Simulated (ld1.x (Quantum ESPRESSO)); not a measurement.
# Cd: generating and testing a PAW potential, part 2 of 2

Task: generate the file, and judge it by its errors in other configurations, its logarithmic derivatives, its ghosts and its cutoff.

ld1.x (Quantum ESPRESSO) 7.5; LDA (PW92), scalar-relativistic. Step numbers count through all parts.

### Step 3. Testing the new file in other configurations

Cd.test.in

```
 &input
   title='Cd', zed=48., rel=1, dft='PW', iswitch=2,
   config='[Kr] 4d10 5s1 5p0'
 /
 &test
   file_pseudo='Cd.UPF', nconf=10,
   configts(1)='4s2 4p6 4d10 5s1 5p0',
   configts(2)='4s2 4p6 4d10 5s2 5p0',
   configts(3)='4s2 4p6 4d10 5s0 5p0',
   configts(4)='4s2 4p6 4d9 5s0 5p0',
   configts(5)='4s2 4p6 4d9 5s2 5p0',
   configts(6)='4s2 4p6 4d10 5s0 5p1',
   configts(7)='4s2 4p5 4d10 5s2 5p0',
   configts(8)='4s2 4p6 4d9 5s2 5p1',
   configts(9)='4s2 4p6 4d10 5s1 5p0', lsdts(9)=1,
   configts(10)='4s2 4p6 4d9 5s0 5p0', lsdts(10)=1
 /
```

Launch:

```sh
ld1.x < Cd.test.in > Cd.test.out
```

Cd.test.out, the pseudopotential blocks:

```text
     ---------------------- Testing the pseudopotential ----------------------

     Cd
     scalar relativistic calculation

     atomic number is 48.00   valence charge is 20.00
     dft =SLA  PW   NOGX NOGC   lsd =0 sic =0 latt =0  beta=0.20 tr2=1.0E-14
     mesh =1239 r(mesh) =  99.86297 xmin = -7.00 dx = 0.01250

     n l     nl             e AE (Ry)        e PS (Ry)    De AE-PS (Ry)
     1 0     4S   1( 2.00)       -8.43466       -8.43464       -0.00003
     2 1     4P   1( 6.00)       -5.57972       -5.57970       -0.00003
     3 2     4D   1(10.00)       -1.52490       -1.52489       -0.00001
     2 0     5S   1( 1.00)       -0.98867       -0.98867       -0.00000
     3 1     5P   1( 0.00)       -0.55934       -0.55933       -0.00001

     eps = 1.8E-15  iter =  6

     Etot =  -11178.515017 Ry,   -5589.257509 Ha, -152091.444898 eV
     Etotps =  -595.229090 Ry,    -297.614545 Ha,   -8098.504330 eV

     Ekin =     447.296740 Ry,     223.648370 Ha,    6085.782179 eV
     Encl =   -1023.104465 Ry,    -511.552233 Ha,  -13920.045386 eV
     Ehrt =     278.535933 Ry,     139.267967 Ha,    3789.674429 eV
     Ecxc =    -297.957297 Ry,    -148.978649 Ha,   -4053.915553 eV
     (Ecc =     -71.906220 Ry,     -35.953110 Ha,    -978.333967 eV)

     ---------------------- End of pseudopotential test ----------------------

     ---------------------- Testing the pseudopotential ----------------------

     Cd
     [...]
     n l     nl             e AE (Ry)        e PS (Ry)    De AE-PS (Ry)
     1 0     4S   1( 2.00)       -7.77944       -7.77967        0.00023
     2 1     4P   1( 6.00)       -4.92359       -4.92242       -0.00118
     3 2     4D   1(10.00)       -0.87453       -0.87341       -0.00112
     2 0     5S   1( 2.00)       -0.43769       -0.43820        0.00051
     3 1     5P   1( 0.00)       -0.09743       -0.09684       -0.00059

     eps = 6.8E-16  iter = 11

     Etot =  -11179.222207 Ry,   -5589.611104 Ha, -152101.066704 eV
     Etotps =  -595.936803 Ry,    -297.968402 Ha,   -8108.133264 eV
     dEtot_ae =      -0.707190 Ry
     dEtot_ps =      -0.707714 Ry,   Delta E=       0.000524 Ry

     [...]
     ---------------------- End of pseudopotential test ----------------------

     ---------------------- Testing the pseudopotential ----------------------

     Cd
     [...]
     n l     nl             e AE (Ry)        e PS (Ry)    De AE-PS (Ry)
     1 0     4S   1( 2.00)       -9.17699       -9.17484       -0.00215
     2 1     4P   1( 6.00)       -6.32260       -6.32265        0.00005
     3 2     4D   1(10.00)       -2.25716       -2.25753        0.00037
     2 0     5S   1( 0.00)       -1.59135       -1.58907       -0.00229
     3 1     5P   1( 0.00)       -1.08191       -1.08318        0.00126

     eps = 2.7E-15  iter = 19

     Etot =  -11177.227755 Ry,   -5588.613878 Ha, -152073.930805 eV
     Etotps =  -593.942490 Ry,    -296.971245 Ha,   -8080.999251 eV
     dEtot_ae =       1.287262 Ry
     dEtot_ps =       1.286600 Ry,   Delta E=       0.000662 Ry

     [...]
     ---------------------- End of pseudopotential test ----------------------

     ---------------------- Testing the pseudopotential ----------------------

     Cd
     [...]
     n l     nl             e AE (Ry)        e PS (Ry)    De AE-PS (Ry)
     1 0     4S   1( 2.00)      -10.39467      -10.38834       -0.00633  !
     2 1     4P   1( 6.00)       -7.52294       -7.51944       -0.00350
     3 2     4D   1( 9.00)       -3.38539       -3.38374       -0.00165
     2 0     5S   1( 0.00)       -2.39472       -2.39197       -0.00275
     3 1     5P   1( 0.00)       -1.78761       -1.79011        0.00250

     eps = 1.6E-15  iter = 18

     Etot =  -11174.415625 Ry,   -5587.207812 Ha, -152035.669818 eV
     Etotps =  -591.130450 Ry,    -295.565225 Ha,   -8042.739500 eV
     dEtot_ae =       4.099393 Ry
     dEtot_ps =       4.098639 Ry,   Delta E=       0.000753 Ry

     [...]
     ---------------------- End of pseudopotential test ----------------------

     ---------------------- Testing the pseudopotential ----------------------

     Cd
     [...]
     n l     nl             e AE (Ry)        e PS (Ry)    De AE-PS (Ry)
     1 0     4S   1( 2.00)       -8.80025       -8.79777       -0.00248
     2 1     4P   1( 6.00)       -5.93037       -5.92507       -0.00530  !
     3 2     4D   1( 9.00)       -1.81938       -1.81522       -0.00416
     2 0     5S   1( 2.00)       -1.09880       -1.10114        0.00235
     3 1     5P   1( 0.00)       -0.63185       -0.62924       -0.00261

     eps = 4.0E-15  iter = 15

     Etot =  -11177.888230 Ry,   -5588.944115 Ha, -152082.917016 eV
     Etotps =  -594.605202 Ry,    -297.302601 Ha,   -8090.015911 eV
     dEtot_ae =       0.626788 Ry
     dEtot_ps =       0.623887 Ry,   Delta E=       0.002900 Ry

     [...]
     ---------------------- End of pseudopotential test ----------------------

     ---------------------- Testing the pseudopotential ----------------------

     Cd
     [...]
     n l     nl             e AE (Ry)        e PS (Ry)    De AE-PS (Ry)
     1 0     4S   1( 2.00)       -8.55335       -8.54861       -0.00473
     2 1     4P   1( 6.00)       -5.69843       -5.69704       -0.00138
     3 2     4D   1(10.00)       -1.63855       -1.63802       -0.00053
     2 0     5S   1( 0.00)       -1.06412       -1.06087       -0.00325
     3 1     5P   1( 1.00)       -0.62382       -0.62470        0.00088

     eps = 2.8E-15  iter = 15

     Etot =  -11178.080848 Ry,   -5589.040424 Ha, -152085.537718 eV
     Etotps =  -594.796815 Ry,    -297.398408 Ha,   -8092.622941 eV
     dEtot_ae =       0.434170 Ry
     dEtot_ps =       0.432274 Ry,   Delta E=       0.001896 Ry

     [...]
     ---------------------- End of pseudopotential test ----------------------

     ---------------------- Testing the pseudopotential ----------------------

     Cd
     [...]
     n l     nl             e AE (Ry)        e PS (Ry)    De AE-PS (Ry)
     1 0     4S   1( 2.00)       -8.90272       -8.89807       -0.00466
     2 1     4P   1( 5.00)       -6.02238       -6.01584       -0.00654  !
     3 2     4D   1(10.00)       -1.88385       -1.87879       -0.00505  !
     2 0     5S   1( 2.00)       -1.10718       -1.10955        0.00238
     3 1     5P   1( 0.00)       -0.63533       -0.63287       -0.00246

     eps = 6.6E-15  iter = 19

     Etot =  -11173.766479 Ry,   -5586.883239 Ha, -152026.837739 eV
     Etotps =  -590.481658 Ry,    -295.240829 Ha,   -8033.912238 eV
     dEtot_ae =       4.748539 Ry
     dEtot_ps =       4.747431 Ry,   Delta E=       0.001107 Ry

     [...]
     ---------------------- End of pseudopotential test ----------------------

     ---------------------- Testing the pseudopotential ----------------------

     Cd
     [...]
     n l     nl             e AE (Ry)        e PS (Ry)    De AE-PS (Ry)
     1 0     4S   1( 2.00)       -8.25481       -8.25220       -0.00262
     2 1     4P   1( 6.00)       -5.38473       -5.38109       -0.00365
     3 2     4D   1( 9.00)       -1.27583       -1.27343       -0.00240
     2 0     5S   1( 2.00)       -0.60699       -0.60847        0.00148
     3 1     5P   1( 1.00)       -0.19840       -0.19776       -0.00063

     eps = 5.9E-15  iter = 19

     Etot =  -11178.295876 Ry,   -5589.147938 Ha, -152088.463323 eV
     Etotps =  -595.011450 Ry,    -297.505725 Ha,   -8095.543200 eV
     dEtot_ae =       0.219142 Ry
     dEtot_ps =       0.217639 Ry,   Delta E=       0.001503 Ry

     [...]
     ---------------------- End of pseudopotential test ----------------------

     ---------------------- Testing the pseudopotential ----------------------

     Cd
     [...]
     n l     nl             e AE (Ry)        e PS (Ry)    De AE-PS (Ry)
     1 0     4S   1( 1.00)       -8.43358       -8.43360        0.00001
     2 1     4P   1( 3.00)       -5.57950       -5.57947       -0.00003
     3 2     4D   1( 5.00)       -1.53062       -1.53058       -0.00004
     2 0     5S   1( 1.00)       -1.01441       -1.01443        0.00002
     3 1     5P   1( 0.00)       -0.58205       -0.58203       -0.00003
     1 0     4S   2( 1.00)       -8.43082       -8.43068       -0.00014
     2 1     4P   2( 3.00)       -5.57513       -5.57511       -0.00002
     3 2     4D   2( 5.00)       -1.51420       -1.51422        0.00002
     2 0     5S   2( 0.00)       -0.95378       -0.95369       -0.00009
     3 1     5P   2( 0.00)       -0.52721       -0.52725        0.00004

     eps = 6.3E-15  iter =  9

     Etot =  -11178.529981 Ry,   -5589.264990 Ha, -152091.648486 eV
     Etotps =  -595.244079 Ry,    -297.622040 Ha,   -8098.708277 eV
     dEtot_ae =      -0.014963 Ry
     dEtot_ps =      -0.014990 Ry,   Delta E=       0.000026 Ry

     [...]
     ---------------------- End of pseudopotential test ----------------------

     ---------------------- Testing the pseudopotential ----------------------

     Cd
     [...]
     n l     nl             e AE (Ry)        e PS (Ry)    De AE-PS (Ry)
     1 0     4S   1( 1.00)      -10.42186      -10.41537       -0.00649  !
     2 1     4P   1( 3.00)       -7.55041       -7.54684       -0.00357
     3 2     4D   1( 5.00)       -3.41122       -3.40960       -0.00162
     2 0     5S   1( 0.00)       -2.40618       -2.40332       -0.00286
     3 1     5P   1( 0.00)       -1.79575       -1.79849        0.00274
     1 0     4S   2( 1.00)      -10.36524      -10.35906       -0.00617  !
     2 1     4P   2( 3.00)       -7.49326       -7.48981       -0.00345
     3 2     4D   2( 4.00)       -3.35756       -3.35587       -0.00169
     2 0     5S   2( 0.00)       -2.38234       -2.37973       -0.00261
     3 1     5P   2( 0.00)       -1.77880       -1.78105        0.00225

     eps = 6.7E-15  iter = 18

     Etot =  -11174.429032 Ry,   -5587.214516 Ha, -152035.852241 eV
     Etotps =  -591.143879 Ry,    -295.571939 Ha,   -8042.922205 eV
     dEtot_ae =       4.085985 Ry
     dEtot_ps =       4.085211 Ry,   Delta E=       0.000774 Ry

     [...]
     ---------------------- End of pseudopotential test ----------------------
```

Energies count from the reference configuration 4s2 4p6 4d10 5s1 5p0; the error is all-electron less pseudo. Spin-polarised rows fill open shells by Hund's rule and count from the unpolarised reference.

```csv
valence configuration,charge,ΔE all-electron (eV),error AE − PS (meV)
4s2 4p6 4d10 5s2 5p0,0,-9.622,+7.1
4s2 4p6 4d10 5s0 5p0,+2,17.514,+9.0
4s2 4p6 4d9 5s0 5p0,+3,55.775,+10
4s2 4p6 4d9 5s2 5p0,+1,8.528,+39
4s2 4p6 4d10 5s0 5p1,+1,5.907,+26
4s2 4p5 4d10 5s2 5p0,+1,64.607,+15
4s2 4p6 4d9 5s2 5p1,0,2.982,+20
4s2 4p6 4d10 5s1 5p0 (spin-polarised),+1,-0.204,+0.4
4s2 4p6 4d9 5s0 5p0 (spin-polarised),+3,55.593,+11
```

### Step 4. Scattering by logarithmic derivatives

Taken from the files of the generation run. The phase is arctan(r·u′/u) with u = r·R, unwrapped, with energies in Ry. A pole is an energy at which the radial function vanishes at the test radius. The pseudo phase is shifted by a multiple of π to meet the all-electron one at the reference energy. Levels narrower than the energy grid can be missing from the poles. Left out: p, where the overlap operator is not positive , so their phases aren't trusted. The last column is the largest difference on the grid between −1 and +1 Ry.

| channel | radius (bohr) | reference (Ry) | poles AE | poles PS | window around the reference with phases within 0.05 rad (Ry) | largest difference near zero (rad) |
| --- | --- | --- | --- | --- | --- | --- |
| s | 1.79 | -0.99 | -8.21 | -8.21 | the whole range | 0.002 |
| d | 1.79 | -1.52 | -0.40 | -0.40 | the whole range | 0.000 |

Phases (rad) along the scan:

| E (Ry) | s AE | s PS | d AE | d PS |
| --- | --- | --- | --- | --- |
| -10.00 | 1.315 | 1.316 | 1.384 | 1.384 |
| -9.52 | 1.275 | 1.275 | 1.378 | 1.378 |
| -9.04 | 1.153 | 1.154 | 1.372 | 1.372 |
| -8.56 | -0.866 | -0.866 | 1.365 | 1.365 |
| -8.08 | -1.624 | -1.624 | 1.358 | 1.358 |
| -7.60 | -1.707 | -1.707 | 1.349 | 1.349 |
| -7.12 | -1.744 | -1.744 | 1.340 | 1.340 |
| -6.64 | -1.768 | -1.768 | 1.328 | 1.328 |
| -6.16 | -1.789 | -1.788 | 1.315 | 1.315 |
| -5.68 | -1.808 | -1.808 | 1.300 | 1.300 |
| -5.20 | -1.827 | -1.827 | 1.280 | 1.280 |
| -4.72 | -1.848 | -1.848 | 1.255 | 1.255 |
| -4.24 | -1.872 | -1.871 | 1.222 | 1.221 |
| -3.76 | -1.899 | -1.899 | 1.173 | 1.173 |
| -3.28 | -1.932 | -1.932 | 1.096 | 1.096 |
| -2.80 | -1.973 | -1.973 | 0.949 | 0.949 |
| -2.32 | -2.025 | -2.025 | 0.580 | 0.580 |
| -1.84 | -2.095 | -2.095 | -0.435 | -0.435 |
| -1.36 | -2.193 | -2.193 | -1.194 | -1.194 |
| -0.88 | -2.338 | -2.338 | -1.451 | -1.451 |
| -0.40 | -2.563 | -2.563 | -1.571 | -1.571 |
| 0.08 | -2.907 | -2.906 | -1.644 | -1.644 |
| 0.56 | -3.352 | -3.350 | -1.697 | -1.698 |
| 1.04 | -3.761 | -3.759 | -1.743 | -1.743 |
| 1.52 | -4.046 | -4.044 | -1.786 | -1.787 |
| 2.00 | -4.229 | -4.227 | -1.832 | -1.832 |
| 2.48 | -4.350 | -4.347 | -1.883 | -1.884 |
| 2.96 | -4.433 | -4.431 | -1.946 | -1.947 |
| 3.44 | -4.495 | -4.492 | -2.029 | -2.031 |
| 3.92 | -4.541 | -4.539 | -2.146 | -2.149 |
| 4.40 | -4.578 | -4.576 | -2.325 | -2.331 |
| 4.88 | -4.609 | -4.606 | -2.615 | -2.627 |

### Step 5. Cutoff and ghost test in a Bessel basis

A separate test, outside the generator: the pseudo-atom's Hamiltonian at the reference potential is diagonalised in spherical Bessel functions j_l(qr) that vanish at 20 bohr, with q² up to the cutoff.

No cutoffs are read. The overlap operator is not positive in p (lowest eigenvalue -0.223), so the test is not defined there. The ghost test is not conclusive.

### Step 6. Results

The summary covers parts 1 to 2.

| quantity | value |
| --- | --- |
| cutoffs | not determined |
| bound ghosts | not determined |
| largest test error (AE − PS), unpolarised tests | +39 meV, for 4s2 4p6 4d9 5s2 5p0 |
| largest phase difference near zero energy, channels read | 0.002 rad |
| lowest eigenvalue of the overlap (Bessel basis) | -0.223 (p) |
| density cutoff estimated by the generator | 450 Ry |

The overlap operator is not positive definite in p, so a plane-wave run would break down once the basis is large enough. The worst unpolarised test, 4s2 4p6 4d9 5s2 5p0, is off by 39 meV on 8.5 eV; by total energies transferability rates as fair. No cutoffs are read. Ghosts could not be judged. Near zero energy the phases of the channels with partial waves that could be evaluated agree within 0.002 rad. These are tests on the free atom; a crystal test is still owed.

Run time: the calculation behind this needed 2 s on one thread of Arm Neoverse V2. The machine was shared, so the time is rough.
